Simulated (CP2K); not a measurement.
# CH7AlGeS (SMILES [AlH2][CH](S)[GeH3]): AM1

Aim: the vertical ionisation energy of CH7AlGeS at AM1, from 2 runs. The job is set up through an ASE script.

The calculation is run with CP2K 2026.2.

3 further runs of the same task are left out: 3 set aside as unsound or not needed.

### Step 1. The structure to begin with

CH7AlGeS: 11 atoms, total charge 0, spin state singlet. As SMILES, `[AlH2][CH](S)[GeH3]`. Geometry: a rough force-field guess. This is one conformer, not always the lowest.

Bond lengths: Al1–C2 1.936 Å, C2–S3 1.792 Å, C2–Ge4 2.002 Å, Al1–H5 1.657 Å, Al1–H6 1.610 Å, C2–H7 1.082 Å, S3–H8 1.401 Å, Ge4–H9 1.542 Å, Ge4–H10 1.497 Å, Ge4–H11 1.533 Å. Some angles: Al1–C2–S3 108.4°, Al1–C2–Ge4 108.6°, S3–C2–Ge4 109.1°, Al1–C2–H7 111.2°, S3–C2–H7 108.9°, Ge4–C2–H7 110.6°, C2–Al1–H5 119.7°, C2–Al1–H6 123.5°, C2–S3–H8 94.1°, C2–Ge4–H9 105.0°.

### Step 2. Energy and gradient at AM1

File job.py:

```python
import numpy as np
from ase import Atoms
from ase.calculators.cp2k import CP2K

atoms = Atoms(['Al', 'C', 'S', 'Ge', 'H', 'H', 'H', 'H', 'H', 'H', 'H'],
              positions=[(-1.027700, 1.488800, 0.541200),
                         (-0.451000, -0.345500, 0.314100),
                         (0.227400, -0.920400, 1.869700),
                         (0.981000, -0.397400, -1.084100),
                         (-1.732800, 2.289300, -0.726600),
                         (-0.906000, 2.293600, 1.930500),
                         (-1.278900, -0.983600, 0.034800),
                         (0.460500, -2.221200, 1.404000),
                         (0.303100, 0.116000, -2.370900),
                         (2.106900, 0.492200, -0.656900),
                         (1.382900, -1.868800, -1.235200)])
atoms.set_cell([15.8, 16.5, 16.3])
atoms.center()
cp2k_input = """
&FORCE_EVAL
 METHOD QUICKSTEP
 &DFT
  &QS
   METHOD AM1
   EPS_DEFAULT 1.0E-10
   &SE
    &COULOMB
     CUTOFF [angstrom] 50
     RC_RANGE [angstrom] 0
    &END COULOMB
    &EXCHANGE
     CUTOFF [angstrom] 50
     RC_RANGE [angstrom] 0
    &END EXCHANGE
   &END SE
  &END QS
  # no periodic images
  &POISSON
   PERIODIC NONE
   POISSON_SOLVER ANALYTIC
  &END POISSON
  # SCF settings
  &SCF
   SCF_GUESS ATOMIC
   EPS_SCF 1.0E-07
   MAX_SCF 30
   &OT
    MINIMIZER DIIS
    PRECONDITIONER FULL_ALL
   &END OT
   &OUTER_SCF
    EPS_SCF 1.0E-07
    MAX_SCF 5
   &END OUTER_SCF
  &END SCF
  &PRINT
   &MOMENTS
    PERIODIC F
    REFERENCE COM
    MAX_MOMENT 1
   &END MOMENTS
   &MO_CUBES
    NLUMO 1
    NHOMO -1
    WRITE_CUBE F
   &END MO_CUBES
   &HIRSHFELD OFF
   &END HIRSHFELD
  &END PRINT
 &END DFT
 # structure
 &SUBSYS
 &END SUBSYS
&END FORCE_EVAL
"""
calc = CP2K(command="cp2k.psmp -s", label="qs", inp=cp2k_input, basis_set=None, basis_set_file=None, potential_file=None, pseudo_potential=None, xc=None, cutoff=None, max_scf=None, charge=None, uks=False,
            force_eval_method=None, print_level="LOW", poisson_solver=None, stress_tensor=False)
atoms.calc = calc
print("E / eV:", round(atoms.get_potential_energy(), 6))
forces = atoms.get_forces()
print(np.array2string(forces, precision=5, suppress_small=True))
print("largest force / (eV/A): %.4f" % np.linalg.norm(forces, axis=1).max())
```

Launch:

```console
$ OMP_NUM_THREADS=1 python job.py
```

What it wrote:

```text
E / eV: -548.960048
[[-0.26099 -0.008   -0.41492]
 [ 0.31307  2.49803  1.74985]
 [-0.29427 -0.59963 -1.43883]
 [-0.91934 -0.20038 -0.23861]
 [ 1.12627 -1.344    1.91215]
 [-0.06324 -1.17909 -1.80783]
 [-0.52858 -0.28119 -0.51184]
 [-0.0758   0.83555  0.6441 ]
 [ 0.04836  0.01329 -0.08434]
 [ 0.56329  0.43123  0.20956]
 [ 0.09121 -0.16583 -0.01929]]
largest force / (eV/A): 3.0660
```

qs.out:

```text
CP2K| version string:                                       CP2K version 2026.2
 CP2K| Input file name                                                    qs.inp

 GLOBAL| Basis set file name                                           BASIS_SET
 GLOBAL| Potential file name                                           POTENTIAL
 GLOBAL| Coordinate file name                                      __STD_INPUT__
 GLOBAL| Method name                                                        CP2K
 GLOBAL| Project name                                                         qs
 GLOBAL| Run type                                                   ENERGY_FORCE
 GLOBAL| FFT library                                                       FFTW3
 GLOBAL| Diagonalization library                                       ScaLAPACK
 GLOBAL| Global print level                                                  LOW
 GLOBAL| Total number of message passing processes                             1
 GLOBAL| Number of threads for this process                                    1
 GLOBAL| CPU model name                                 Intel(R) Xeon(R) 6975P-C

 GENERATE|  Preliminary Number of Bonds generated:                             0
 GENERATE|  Achieved consistency in connectivity generation.

 *** WARNING in qs_kind_types.F:2264 :: Information provided in the input ***
 *** file regarding BASIS for KIND <Al> will be ignored!                  ***

 *** WARNING in qs_kind_types.F:2264 :: Information provided in the input ***
 *** file regarding BASIS for KIND <C> will be ignored!                   ***

 *** WARNING in qs_kind_types.F:2264 :: Information provided in the input ***
 *** file regarding BASIS for KIND <S> will be ignored!                   ***

 *** WARNING in qs_kind_types.F:2264 :: Information provided in the input ***
 *** file regarding BASIS for KIND <Ge> will be ignored!                  ***

 *** WARNING in qs_kind_types.F:2264 :: Information provided in the input ***
[... 68 lines left out ...]
  Step     Update method      Time    Convergence         Total energy    Change
[... 14 lines left out ...]
  Total energy [eV]:                                         -548.95211358930510
[... 2 lines left out ...]
  Heat of formation [kcal/mol]:                                44.59033877976043
[... 1 line left out ...]
  outer SCF iter =    1 RMS gradient =   0.42E-03 energy =        -20.1736198527
[... 12 lines left out ...]
  Step     Update method      Time    Convergence         Total energy    Change
[... 7 lines left out ...]
  *** SCF run converged in    12 steps ***
[... 6 lines left out ...]
  Total energy [eV]:                                         -548.96004833709560
[... 2 lines left out ...]
  Heat of formation [kcal/mol]:                                44.40735913430480
[... 1 line left out ...]
  outer SCF iter =    2 RMS gradient =   0.23E-07 energy =        -20.1739114494
  outer SCF loop converged in   2 iterations or   42 steps

 SE_DIPOLE| Dipole type                                             non-periodic
 SE_DIPOLE| Moment [a.u.]           0.10071411       0.25989920       0.67014074
 SE_DIPOLE| Moment [Debye]          0.25598970       0.66059782       1.70332769
 SE_DIPOLE| Derivative [a.u.]       0.00000000       0.00000000       0.00000000

 *** WARNING in qs_scf_post_se.F:140 :: Printing of MO cube files not ***
 *** implemented for Semi-Empirical method.                           ***

 ENERGY| Total FORCE_EVAL ( QS ) energy [hartree]            -20.173911449374174

 -------------------------------------------------------------------------------
 -                                                                             -
 -                                T I M I N G                                  -
 -                                                                             -
 -------------------------------------------------------------------------------
 SUBROUTINE                       CALLS  ASD         SELF TIME        TOTAL TIME
                                MAXIMUM       AVERAGE  MAXIMUM  AVERAGE  MAXIMUM
 CP2K                                 1  1.0    0.038    0.038    0.284    0.284
 qs_forces                            1  2.0    0.000    0.000    0.235    0.235
 qs_energies                          1  3.0    0.000    0.000    0.232    0.232
 scf_env_do_scf                       1  4.0    0.000    0.000    0.229    0.229
 scf_env_do_scf_inner_loop           42  5.0    0.002    0.002    0.221    0.221
 qs_scf_new_mos                      42  6.0    0.000    0.000    0.199    0.199
 qs_scf_loop_do_ot                   42  7.0    0.000    0.000    0.199    0.199
 ot_scf_mini                         42  8.0    0.000    0.000    0.190    0.190
 dbcsr_multiply_generic             946 11.3    0.010    0.010    0.173    0.173
 ot_mini                             42  9.0    0.000    0.000    0.129    0.129
 qs_ot_get_derivative                42 10.0    0.000    0.000    0.102    0.102
 make_m2s                          1892 12.3    0.006    0.006    0.088    0.088
 make_images                       1892 13.3    0.013    0.013    0.055    0.055
 qs_ot_get_derivative_diag           29 11.0    0.000    0.000    0.054    0.054
 qs_ot_get_p                         44  8.9    0.000    0.000    0.046    0.046
 -------------------------------------------------------------------------------

 -------------------------------------------------------------------------------
```

Run time: 1.5 s. Hardware: 1 thread of Intel Xeon 6975P-C (Granite Rapids), shared host; peak memory 0.19 GiB.

### Step 3. The doublet cation

File run.py:

```python
import numpy as np
from ase import Atoms
from ase.calculators.cp2k import CP2K

atoms = Atoms(['Al', 'C', 'S', 'Ge', 'H', 'H', 'H', 'H', 'H', 'H', 'H'],
              positions=[(-1.027700, 1.488800, 0.541200),
                         (-0.451000, -0.345500, 0.314100),
                         (0.227400, -0.920400, 1.869700),
                         (0.981000, -0.397400, -1.084100),
                         (-1.732800, 2.289300, -0.726600),
                         (-0.906000, 2.293600, 1.930500),
                         (-1.278900, -0.983600, 0.034800),
                         (0.460500, -2.221200, 1.404000),
                         (0.303100, 0.116000, -2.370900),
                         (2.106900, 0.492200, -0.656900),
                         (1.382900, -1.868800, -1.235200)])
atoms.set_cell([15.8, 16.5, 16.3])
atoms.center()
template = """
&FORCE_EVAL
 METHOD Quickstep
 &DFT
  CHARGE 1
  MULTIPLICITY 2
  LSD T
  ! Quickstep
  &QS
   METHOD AM1
   EPS_DEFAULT 1.0E-10
   &SE
    &COULOMB
     CUTOFF [angstrom] 50
     RC_RANGE [angstrom] 0
    &END COULOMB
    &EXCHANGE
     CUTOFF [angstrom] 50
     RC_RANGE [angstrom] 0
    &END EXCHANGE
   &END SE
  &END QS
  ! cluster boundary conditions
  &POISSON
   PERIODIC NONE
   POISSON_SOLVER ANALYTIC
  &END POISSON
  ! SCF settings
  &SCF
   SCF_GUESS ATOMIC
   EPS_SCF 1.0E-07
   MAX_SCF 50
   &OT
    MINIMIZER DIIS
    PRECONDITIONER FULL_SINGLE_INVERSE
   &END OT
   &OUTER_SCF
    EPS_SCF 1.0E-07
    MAX_SCF 5
   &END OUTER_SCF
  &END SCF
  ! extra output
  &PRINT
   &MOMENTS
    PERIODIC F
    REFERENCE COM
    MAX_MOMENT 1
   &END MOMENTS
   &MO_CUBES
    NLUMO 3
    NHOMO -1
    WRITE_CUBE F
   &END MO_CUBES
   &HIRSHFELD OFF
   &END HIRSHFELD
  &END PRINT
 &END DFT
 ! structure
 &SUBSYS
 &END SUBSYS
&END FORCE_EVAL
"""
calculator = CP2K(command="cp2k.psmp -s", label="gas", inp=template, basis_set=None, basis_set_file=None, potential_file=None, pseudo_potential=None, xc=None, cutoff=None, max_scf=None, charge=None, uks=False,
            force_eval_method=None, print_level="LOW", poisson_solver=None, stress_tensor=False)
atoms.calc = calculator
e = atoms.get_potential_energy()
f = atoms.get_forces()
print(f"energy = {e:.6f} eV")
print("forces (eV/angstrom):")
for s, v in zip(atoms.get_chemical_symbols(), f):
    print(f"{s:2s} {v[0]:10.5f} {v[1]:10.5f} {v[2]:10.5f}")
```

Launch:

```console
$ OMP_NUM_THREADS=1 python run.py
```

What it wrote:

```text
energy = -540.740093 eV
forces (eV/angstrom):
Al   -0.53687    0.53180   -0.49400
C     0.74484    1.95483    3.44615
S    -0.60627   -0.07465   -2.81593
Ge   -0.66812   -0.23668   -0.34380
H     1.14258   -1.39305    1.86789
H     0.00061   -1.28828   -1.73106
H    -0.60690   -0.45253   -0.68614
H    -0.17492    0.68383    0.71092
H     0.01740    0.03461   -0.13764
H     0.58118    0.44007    0.22000
H     0.10648   -0.19995   -0.03638
```

gas.out:

```text
CP2K| version string:                                       CP2K version 2026.2
 CP2K| Input file name                                                   gas.inp

 GLOBAL| Basis set file name                                           BASIS_SET
 GLOBAL| Potential file name                                           POTENTIAL
 GLOBAL| Coordinate file name                                      __STD_INPUT__
 GLOBAL| Method name                                                        CP2K
 GLOBAL| Project name                                                        gas
 GLOBAL| Run type                                                   ENERGY_FORCE
 GLOBAL| FFT library                                                       FFTW3
 GLOBAL| Diagonalization library                                       ScaLAPACK
 GLOBAL| Global print level                                                  LOW
 GLOBAL| Total number of message passing processes                             1
 GLOBAL| Number of threads for this process                                    1
 GLOBAL| CPU model name                                 Intel(R) Xeon(R) 6975P-C

 GENERATE|  Preliminary Number of Bonds generated:                             0
 GENERATE|  Achieved consistency in connectivity generation.

 *** WARNING in qs_kind_types.F:2264 :: Information provided in the input ***
 *** file regarding BASIS for KIND <Al> will be ignored!                  ***

 *** WARNING in qs_kind_types.F:2264 :: Information provided in the input ***
 *** file regarding BASIS for KIND <C> will be ignored!                   ***

 *** WARNING in qs_kind_types.F:2264 :: Information provided in the input ***
 *** file regarding BASIS for KIND <S> will be ignored!                   ***

 *** WARNING in qs_kind_types.F:2264 :: Information provided in the input ***
 *** file regarding BASIS for KIND <Ge> will be ignored!                  ***

 *** WARNING in qs_kind_types.F:2264 :: Information provided in the input ***
[... 77 lines left out ...]
  Step     Update method      Time    Convergence         Total energy    Change
[... 14 lines left out ...]
  Total energy [eV]:                                         -540.69320929862124
[... 2 lines left out ...]
  Heat of formation [kcal/mol]:                               235.04521130385413
[... 1 line left out ...]
  outer SCF iter =    1 RMS gradient =   0.34E-03 energy =        -19.8701106915
[... 13 lines left out ...]
  Step     Update method      Time    Convergence         Total energy    Change
[... 7 lines left out ...]
  *** SCF run converged in    38 steps ***
[... 6 lines left out ...]
  Total energy [eV]:                                         -540.74009348161724
[... 2 lines left out ...]
  Heat of formation [kcal/mol]:                               233.96403627365459
[... 1 line left out ...]
  outer SCF iter =    2 RMS gradient =   0.88E-07 energy =        -19.8718336536
  outer SCF loop converged in   2 iterations or   88 steps

 SE_DIPOLE| Dipole type                                             non-periodic
 SE_DIPOLE| Moment [a.u.]           0.36711476       1.05125261      -1.58401466
 SE_DIPOLE| Moment [Debye]          0.93311255       2.67201735      -4.02616329
 SE_DIPOLE| Derivative [a.u.]       0.00000000       0.00000000       0.00000000

 *** WARNING in qs_scf_post_se.F:140 :: Printing of MO cube files not ***
 *** implemented for Semi-Empirical method.                           ***

 ENERGY| Total FORCE_EVAL ( QS ) energy [hartree]            -19.871833653596550

 -------------------------------------------------------------------------------
 -                                                                             -
 -                                T I M I N G                                  -
 -                                                                             -
 -------------------------------------------------------------------------------
 SUBROUTINE                       CALLS  ASD         SELF TIME        TOTAL TIME
                                MAXIMUM       AVERAGE  MAXIMUM  AVERAGE  MAXIMUM
 CP2K                                 1  1.0    0.039    0.039    1.075    1.075
 qs_forces                            1  2.0    0.000    0.000    1.026    1.026
 qs_energies                          1  3.0    0.000    0.000    1.022    1.022
 scf_env_do_scf                       1  4.0    0.000    0.000    1.019    1.019
 scf_env_do_scf_inner_loop           88  5.0    0.005    0.005    1.003    1.003
 qs_scf_new_mos                      88  6.0    0.001    0.001    0.915    0.915
 qs_scf_loop_do_ot                   88  7.0    0.000    0.000    0.915    0.915
 ot_scf_mini                         88  8.0    0.001    0.001    0.875    0.875
 dbcsr_multiply_generic            3993 11.3    0.047    0.047    0.790    0.790
 ot_mini                             88  9.0    0.001    0.001    0.604    0.604
 qs_ot_get_derivative               176 10.0    0.001    0.001    0.520    0.520
 make_m2s                          7986 12.3    0.025    0.025    0.400    0.400
 make_images                       7986 13.3    0.058    0.058    0.248    0.248
 qs_ot_get_derivative_taylor         78 11.0    0.001    0.001    0.229    0.229
 qs_ot_get_p                        180  9.0    0.000    0.000    0.200    0.200
 -------------------------------------------------------------------------------

 -------------------------------------------------------------------------------
```

It took 2.3 s on 1 thread of Intel Xeon 6975P-C (Granite Rapids), shared host; peak memory 0.18 GiB.

### Step 4. Outcome

Level: AM1.

| quantity | value |
| --- | --- |
| singlet CH7AlGeS: total energy | -20.17391 Eh |
| singlet CH7AlGeS: dipole moment | 1.84 D |
| singlet CH7AlGeS: heat of formation | 44.4 kcal/mol |
| doublet cation: total energy | -19.87183 Eh |
| doublet cation: heat of formation | 234.0 kcal/mol |
| vertical ionisation energy (to the doublet cation) | 8.220 eV |

In words: The vertical ionisation energy comes to 8.22 eV (190 kcal/mol).
